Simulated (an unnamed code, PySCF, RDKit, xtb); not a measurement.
# CH4F3InO: ranking a sample of isomers, part 2 of 2

A sample of isomers of CH4F3InO is drawn. Aim: find which of them has the lowest free energy at 298.15 K, then its properties. The sample is small against all isomers, and the most stable one of this formula need not be in it. One structure proposed beforehand is put among the starts (marked given), to see whether the search confirms or beats it.

xtb, the unnamed code and PySCF; isolated molecules. The steps go on from the part before.

## 11. c331a at MP2/def2-TZVPP

input.yaml

```yaml
crystal:
  periodic: [false, false, false]
  atoms:
    - symbol: C
      position_ang: [0.540464, -1.273753, 0.584134]
    - symbol: F
      position_ang: [-2.223180, -0.019344, -0.455059]
    - symbol: F
      position_ang: [-0.411696, 1.701978, -2.743557]
    - symbol: F
      position_ang: [-0.225092, 2.438370, 0.566338]
    - symbol: In
      position_ang: [-0.808417, 1.252965, -0.896931]
    - symbol: O
      position_ang: [0.815936, 0.029988, 0.071040]
    - symbol: H
      position_ang: [1.369460, -1.601879, 1.227373]
    - symbol: H
      position_ang: [0.468388, -1.950233, -0.276180]
    - symbol: H
      position_ang: [-0.412085, -1.295476, 1.133701]
    - symbol: H
      position_ang: [0.969223, 0.666283, 0.792241]
basis:
  gaussian: {orbitals: def2-TZVPP}
correlation: {method: mp2, frozen_orbitals: {F: 1, H: 0, In: 4, C: 1, O: 1}}
```

Command:

```sh
$ dft run input.yaml --threads 2 --pin off --max-ram 5220MiB --events-out events.jsonl --progress --plain --runs-dir runs
```

What it wrote, cut to the lines that bear on the results:

```text
Warning: RAYON_NUM_THREADS=2 ignored (pool sized by the plan → 2); use --threads N
Functional definition: HF
  name "HF"
[...]
1803 factors; integrals over basis functions are off by at most 9.7e-4 eV
[...]
mean field -16404.97479783 eV, -602.8717041291 hartree, gradient 2.1e-6 eV, S^2 0.000000; 0 other end points of the search recorded, 0 dependent functions left out
9 core orbitals not correlated: weight in the atoms' cores, before any rotation towards them, 1.000 or more for the frozen orbitals, at most 0.000 for the correlated occupied ones
reference -16404.97479783 eV, -602.8717041291 hartree; 24, 24 occupied and 228, 228 virtual orbitals, 1803 factors
second order -39.79177753 eV of doubles, -0.00000000 eV of singles
Total energy: -16444.76657536 eV, -604.3340249814 hartree
```

It took 10 s on 2 threads of Intel Xeon Platinum 8259CL at 2.50GHz (Skylake/Cascade Lake), shared host; peak memory 0.73 GiB.

## 12. c055a at CCSD(T)/def2-SVP

input.yaml

```yaml
crystal:
  periodic: [false, false, false]
  atoms:
    - {symbol: C, position_ang: [-2.328446, 2.005620, 1.715709]}
    - {symbol: F, position_ang: [-0.159277, 0.015340, -0.568523]}
    - {symbol: F, position_ang: [-0.156489, -0.876128, 2.454077]}
    - {symbol: F, position_ang: [-2.889597, 2.577514, 0.610907]}
    - {symbol: In, position_ang: [-1.069261, 0.334559, 1.166224]}
    - {symbol: O, position_ang: [-1.856204, -1.747370, 0.548337]}
    - {symbol: H, position_ang: [-1.289995, -2.175749, 1.217632]}
    - {symbol: H, position_ang: [-1.305753, -1.730684, -0.257476]}
    - {symbol: H, position_ang: [-1.717416, 2.746544, 2.255897]}
    - {symbol: H, position_ang: [-3.116734, 1.635438, 2.390886]}
basis:
  gaussian:
    orbitals: def2-SVP
total_charge: 0
correlation:
  method: ccsd_t
  frozen_orbitals: {F: 1, H: 0, In: 4, C: 1, O: 1}
```

Command:

```sh
$ dft run input.yaml --threads 2 --pin off --max-ram 5220MiB --events-out events.jsonl --progress --plain --runs-dir runs
```

What it wrote, cut to the lines that bear on the results:

```text
Warning: RAYON_NUM_THREADS=2 ignored (pool sized by the plan → 2); use --threads N
[... 2 set-up lines as earlier in the session ...]
[...]
1203 factors; integrals over basis functions are off by at most 1.0e-3 eV
[...]
mean field -16389.45926879 eV, -602.3015189534 hartree, gradient 1.5e-6 eV, S^2 0.000000; 0 other end points of the search recorded, 0 dependent functions left out
9 core orbitals not correlated: weight in the atoms' cores, before any rotation towards them, 1.000 or more for the frozen orbitals, at most 0.000 for the correlated occupied ones
reference -16389.45926879 eV, -602.3015189534 hartree; 24, 24 occupied and 83, 83 virtual orbitals, 1203 factors
second order -26.96134805 eV of doubles, -0.00000000 eV of singles
cycle   1  -26.98536886 eV  change   -2.4e-2 eV  update   1.2e-1
[...]
cycle   9  -27.73458491 eV  change    2.2e-5 eV  update   2.5e-5
perturbative correction -0.53486550 eV, -0.0196559446 hartree
Total energy: -16417.72871920 eV, -603.3404020943 hartree
```

It took 25 s on 2 threads of Intel Xeon Platinum 8259CL at 2.50GHz (Skylake/Cascade Lake), shared host; peak memory 0.78 GiB.

## 13. The ranking

Energies in kcal/mol from c331a; G adds the thermal terms to the CCSD(T)/def2-SVP + MP2/def2-TZVPP - MP2/def2-SVP energy.

```csv
label,SMILES,spin,PBE0-D4/def2-SVP,HF/def2-SVP,MP2/def2-SVP,CCSD(T)/def2-SVP + MP2/def2-TZVPP - MP2/def2-SVP,G,share at equilibrium,T1
c331a,[CH3][OH][In]([F])([F])[F] ‡,singlet,0.0,0.0,0.0,0.0,0.0,100.0 %,0.013
c055a,[OH2][In]([F])([F])[CH2][F] ‡,singlet,15.3,24.4,24.5,17.0,16.1,< 0.1 %,0.013
c255b,[F][CH2][OH][InH]([F])[F] ‡,singlet,15.6,21.7,25.6,22.0,21.0,< 0.1 %,0.013
```

‡ marks the bonded skeleton alone, with all bonds drawn single: no Lewis structure was assigned that passes a check against the bond lengths.

Lowest found: c331a, `[CH3][OH][In]([F])([F])[F]` ‡, a singlet. Bond lengths: F2–In5 1.953 Å, F3–In5 1.941 Å, F4–In5 1.971 Å, C1–O6 1.428 Å, In5–O6 2.252 Å, C1–H7 1.099 Å, C1–H8 1.097 Å, C1–H9 1.100 Å, O6–H10 0.974 Å. Some angles: F2–In5–F3 120.9°, F2–In5–F4 116.0°, F2–In5–O6 94.1°, F3–In5–F4 120.4°, F3–In5–O6 112.8°, F4–In5–O6 78.1°, C1–O6–In5 120.7°, C1–O6–H10 111.1°, In5–O6–H10 94.4°, O6–C1–H7 109.7°.

```xyz
10

C     0.5405   -1.2738    0.5841
F    -2.2232   -0.0193   -0.4551
F    -0.4117    1.7020   -2.7436
F    -0.2251    2.4384    0.5663
In   -0.8084    1.2530   -0.8969
O     0.8159    0.0300    0.0710
H     1.3695   -1.6019    1.2274
H     0.4684   -1.9502   -0.2762
H    -0.4121   -1.2955    1.1337
H     0.9692    0.6663    0.7922
```

‡ marks the bonded skeleton alone, with all bonds drawn single: no Lewis structure was assigned that passes a check against the bond lengths.

## 14. Density, orbitals and dipole (PBE0/def2-SVPD)

input.yaml

```yaml
crystal:
  periodic: [false, false, false]
  atoms:
    - {symbol: C, position_ang: [0.540464, -1.273753, 0.584134]}
    - {symbol: F, position_ang: [-2.223180, -0.019344, -0.455059]}
    - {symbol: F, position_ang: [-0.411696, 1.701978, -2.743557]}
    - {symbol: F, position_ang: [-0.225092, 2.438370, 0.566338]}
    - {symbol: In, position_ang: [-0.808417, 1.252965, -0.896931]}
    - {symbol: O, position_ang: [0.815936, 0.029988, 0.071040]}
    - {symbol: H, position_ang: [1.369460, -1.601879, 1.227373]}
    - {symbol: H, position_ang: [0.468388, -1.950233, -0.276180]}
    - {symbol: H, position_ang: [-0.412085, -1.295476, 1.133701]}
    - {symbol: H, position_ang: [0.969223, 0.666283, 0.792241]}
basis:
  gaussian: {orbitals: def2-SVPD}
hamiltonian: {xc: {name: PBE0}}
output: {forces: true, orbitals: {seedname: orbitals}}
```

Command:

```sh
$ dft run input.yaml --threads 2 --pin off --max-ram 5220MiB --events-out events.jsonl --progress --plain --runs-dir runs
```

What it wrote, cut to the lines that bear on the results:

```text
Warning: RAYON_NUM_THREADS=2 ignored (pool sized by the plan → 2); use --threads N
[... 2 set-up lines as earlier in the session ...]
[...]
1580 factors; their error is unknown
[...]
mean field -16457.10172752 eV, -604.7873334623 hartree, gradient 3.1e-5 eV, S^2 0.000000; 0 other end points of the search recorded, 0 dependent functions left out
[...]
reference -16457.10176920 eV, -604.7873349940 hartree; 33, 33 occupied and 143, 143 virtual orbitals, 1580 factors
[...]
Atom 5 at     0.815936     0.029988     0.071040 Å, force    -0.037562     0.227702     0.101233 eV/Å
Atom 6 at     1.369460    -1.601879     1.227373 Å, force    -0.044863     0.054443    -0.032703 eV/Å
Atom 7 at     0.468388    -1.950233    -0.276180 Å, force     0.003454     0.058093     0.035165 eV/Å
Atom 8 at    -0.412085    -1.295476     1.133701 Å, force     0.062258     0.036504    -0.017063 eV/Å
Atom 9 at     0.969223     0.666283     0.792241 Å, force     0.047648    -0.115647    -0.091307 eV/Å
Dipole moment:     0.458699    -0.575237     0.490642 e Å
```

Wall time 7.5 s (2 threads of Intel Xeon Platinum 8259CL at 2.50GHz (Skylake/Cascade Lake), shared host); peak memory 0.52 GiB.

## 15. Electronic excitations (TD-PBE0/def2-SVPD)

An in-house driver calls PySCF's response routines at TD-PBE0/def2-SVPD; it has no typed input.

What it wrote:

```text
coarse grid: 44240 points
cycle   1  E = -602.6041041385  dE = -1.955e+01  |g| = 2.399e+00  |ddm| = 1.527e+01
cycle   2  E = -523.9764834863  dE =  7.863e+01  |g| = 1.398e+01  |ddm| = 1.261e+02
cycle   3  E = -604.4292544735  dE = -8.045e+01  |g| = 1.309e+00  |ddm| = 1.261e+02
cycle   4  E = -604.5986379162  dE = -1.694e-01  |g| = 1.003e+00  |ddm| = 1.522e+00
cycle   5  E = -604.7765773945  dE = -1.779e-01  |g| = 2.088e-01  |ddm| = 8.363e-01
cycle   6  E = -604.7830167027  dE = -6.439e-03  |g| = 1.546e-01  |ddm| = 3.754e-01
cycle   7  E = -604.7873015126  dE = -4.285e-03  |g| = 3.092e-02  |ddm| = 1.399e-01
cycle   8  E = -604.7874462571  dE = -1.447e-04  |g| = 1.228e-02  |ddm| = 3.452e-02
cycle   9  E = -604.7874785415  dE = -3.228e-05  |g| = 3.360e-03  |ddm| = 1.236e-02
cycle  10  E = -604.7874803909  dE = -1.849e-06  |g| = 1.107e-03  |ddm| = 3.248e-03
final grid: 92760 points
cycle  11  E = -604.7873570402  dE = -1.225e-07  |g| = 1.781e-03  |ddm| = 4.311e-03
cycle  12  E = -604.7873560385  dE =  1.002e-06  |g| = 3.006e-03  |ddm| = 3.375e-03
cycle  13  E = -604.7873575902  dE = -1.552e-06  |g| = 2.132e-04  |ddm| = 2.121e-03
cycle  14  E = -604.7873575993  dE = -9.084e-09  |g| = 3.316e-05  |ddm| = 1.916e-04
cycle  15  E = -604.7873575995  dE = -1.676e-10  |g| = 1.308e-05  |ddm| = 3.482e-05
converged SCF energy = -604.7873575995

Static polarisability (au): isotropic 48.984, principal 44.675 48.116 54.160

Singlet excitations
state   eV       nm        f      main configurations
  1   6.3952    193.9   0.02301   H->L 0.79
  2   6.4750    191.5   0.00720   H-3->L 0.69, H-2->L 0.15
  3   6.4965    190.8   0.02199   H-4->L 0.36, H-1->L 0.35, H-5->L 0.16
  4   6.5498    189.3   0.04067   H-1->L 0.46, H-4->L 0.20, H-2->L 0.16
  5   6.6234    187.2   0.03126   H-5->L 0.49, H-2->L 0.23, H-3->L 0.16
  6   6.6682    185.9   0.04657   H-2->L 0.35, H-4->L 0.27, H-5->L 0.24
  7   7.1136    174.3   0.02155   H-6->L 0.91
  8   7.9173    156.6   0.05614   H-7->L 0.74, H-8->L 0.10

Triplet excitations (Tamm-Dancoff, eV): 5.9298 5.9481 6.0887
```

The roots found:

```csv
excited state,energy (eV),strength
1,6.395,0.0230
2,6.475,0.0072
3,6.497,0.0220
4,6.550,0.0407
5,6.623,0.0313
6,6.668,0.0466
7,7.114,0.0215
8,7.917,0.0561
```

## 16. The cation at the same geometry (PBE0/def2-SVPD)

input.yaml: that of step 14 with these lines changed.

```diff
@@ -14,4 +14,9 @@
 basis:
-  gaussian: {orbitals: def2-SVPD}
-hamiltonian: {xc: {name: PBE0}}
-output: {forces: true, orbitals: {seedname: orbitals}}
+  gaussian:
+    orbitals: def2-SVPD
+total_charge: 1
+magnetization:
+  spin_polarized: true
+  initial_magnetization: 1
+hamiltonian:
+  xc: {name: PBE0}
```

Command:

```sh
$ dft run input.yaml --threads 2 --pin off --max-ram 5220MiB --events-out events.jsonl --progress --plain --runs-dir runs
```

What it wrote, cut to the lines that bear on the results:

```text
Warning: RAYON_NUM_THREADS=2 ignored (pool sized by the plan → 2); use --threads N
[... 2 set-up lines as earlier in the session ...]
[...]
1580 factors; their error is unknown
[...]
mean field -16444.80281544 eV, -604.3353567797 hartree, gradient 5.3e-6 eV, S^2 0.758702; 8 other end points of the search recorded, 0 dependent functions left out
reference -16444.80286287 eV, -604.3353585227 hartree; 33, 32 occupied and 143, 144 virtual orbitals, 1580 factors
Total energy: -16444.80286287 eV, -604.3353585227 hartree
```

Wall time 60 s (2 threads of Intel Xeon Platinum 8259CL at 2.50GHz (Skylake/Cascade Lake), shared host); peak memory 1 GiB.

Difference from the parent: 12.30 eV.

## 17. The anion at the same geometry (PBE0/def2-SVPD)

input.yaml: that of step 16 with these lines changed.

```diff
@@ -14,9 +14,6 @@
 basis:
-  gaussian:
-    orbitals: def2-SVPD
-total_charge: 1
-magnetization:
-  spin_polarized: true
-  initial_magnetization: 1
-hamiltonian:
-  xc: {name: PBE0}
+  gaussian: {orbitals: def2-SVPD}
+total_charge: -1
+magnetization: {spin_polarized: true, initial_magnetization: 1}
+hamiltonian: {xc: pbe0}
+scf: {lower_state_search: off}
```

Command:

```sh
$ dft run input.yaml --threads 2 --pin off --max-ram 5220MiB --events-out events.jsonl --progress --plain --runs-dir runs
```

What it wrote, cut to the lines that bear on the results:

```text
Warning: RAYON_NUM_THREADS=2 ignored (pool sized by the plan → 2); use --threads N
[... 2 set-up lines as earlier in the session ...]
[...]
1580 factors; their error is unknown
[...]
mean field -16457.77107929 eV, -604.8119316859 hartree, gradient 2.7e-6 eV, S^2 0.751054; 0 other end points of the search recorded, 0 dependent functions left out
reference -16457.77113485 eV, -604.8119337277 hartree; 34, 33 occupied and 142, 143 virtual orbitals, 1580 factors
Total energy: -16457.77113485 eV, -604.8119337277 hartree
Checks for a lower state left out: stability, starts, cluster_reference, orbital_swaps, neighbouring_geometries, increment
```

Run time: 7.2 s. Hardware: 2 threads of Intel Xeon Platinum 8259CL at 2.50GHz (Skylake/Cascade Lake), shared host; peak memory 0.6 GiB.

Parent less the species with the added electron: 0.67 eV.

## 18. The triplet at the same geometry (PBE0/def2-SVPD)

input.yaml: that of step 17 with these lines changed.

```diff
@@ -1 +1,3 @@
+basis:
+  gaussian: {orbitals: def2-SVPD}
 crystal:
@@ -13,7 +15,3 @@
     - {symbol: H, position_ang: [0.969223, 0.666283, 0.792241]}
-basis:
-  gaussian: {orbitals: def2-SVPD}
-total_charge: -1
-magnetization: {spin_polarized: true, initial_magnetization: 1}
-hamiltonian: {xc: pbe0}
-scf: {lower_state_search: off}
+magnetization: {spin_polarized: true, initial_magnetization: 2}
+hamiltonian: {xc: {name: PBE0}}
```

Command:

```sh
$ dft run input.yaml --threads 2 --pin off --max-ram 5220MiB --events-out events.jsonl --progress --plain --runs-dir runs
```

What it wrote, cut to the lines that bear on the results:

```text
Warning: RAYON_NUM_THREADS=2 ignored (pool sized by the plan → 2); use --threads N
[... 2 set-up lines as earlier in the session ...]
[...]
1580 factors; their error is unknown
[...]
mean field -16451.03585314 eV, -604.5644166904 hartree, gradient 1.6e-6 eV, S^2 2.008203; 14 other end points of the search recorded, 0 dependent functions left out
reference -16451.03590266 eV, -604.5644185101 hartree; 34, 32 occupied and 142, 144 virtual orbitals, 1580 factors
Total energy: -16451.03590266 eV, -604.5644185101 hartree
```

It took 1.8 min on 2 threads of Intel Xeon Platinum 8259CL at 2.50GHz (Skylake/Cascade Lake), shared host; peak memory 1 GiB.

It lies 6.07 eV above the singlet.

## 19. Summary of results

The summary covers parts 1 to 2.

```
                                           quantity                                                                               value
                             lowest structure found                                               [CH3][OH][In]([F])([F])[F] ‡, singlet
                                      next finalist                   [OH2][In]([F])([F])[CH2][F] ‡, singlet, 16.1 kcal/mol higher in G
          share at equilibrium, among the finalists                                                                             100.0 %
                                             funnel  18 starts, 15 minima at GFN2-xTB, 8 screening runs, 2 rescued, 4 relaxed, 3 ranked
                     dipole moment (PBE0/def2-SVPD)                                                                              4.25 D
                       HOMO energy (PBE0/def2-SVPD)                                                                           -10.16 eV
                       LUMO energy (PBE0/def2-SVPD)                                                                            -2.50 eV
                     HOMO–LUMO gap (PBE0/def2-SVPD)                                                                             7.67 eV
              lowest excitation (TD-PBE0/def2-SVPD)                                                                 6.40 eV (f = 0.023)
       strongest of the states computed, same level                                                                 7.92 eV (f = 0.056)
lowest triplet excitation, same level, Tamm-Dancoff                                                                             5.93 eV
                         vertical ionisation energy                                                                            12.30 eV
                         vertical electron affinity                                                                             0.67 eV
                      vertical triplet less singlet                                                                            +6.07 eV
```

**Reading.** The lowest structure found is `[CH3][OH][In]([F])([F])[F]` ‡. The margin of 16.1 kcal/mol over the next finalist is beyond the usual error of the last level; it says nothing of structures that weren't ranked. PBE0-D4/def2-SVP, HF/def2-SVP and MP2/def2-SVP already put its bonding pattern lowest among the structures in one piece. Spin-orbit coupling, which matters for elements this heavy, is left out. One minimum inside the window was never screened. The structure proposed beforehand is the winner. Lowest found is not proven lowest: the search is finite, and each finalist counts with one conformer. Only 10 drawn patterns were tried, so whole families of isomers are missing, and the result ranks this sample alone.

‡ marks the bonded skeleton alone, with all bonds drawn single: no Lewis structure was assigned that passes a check against the bond lengths.
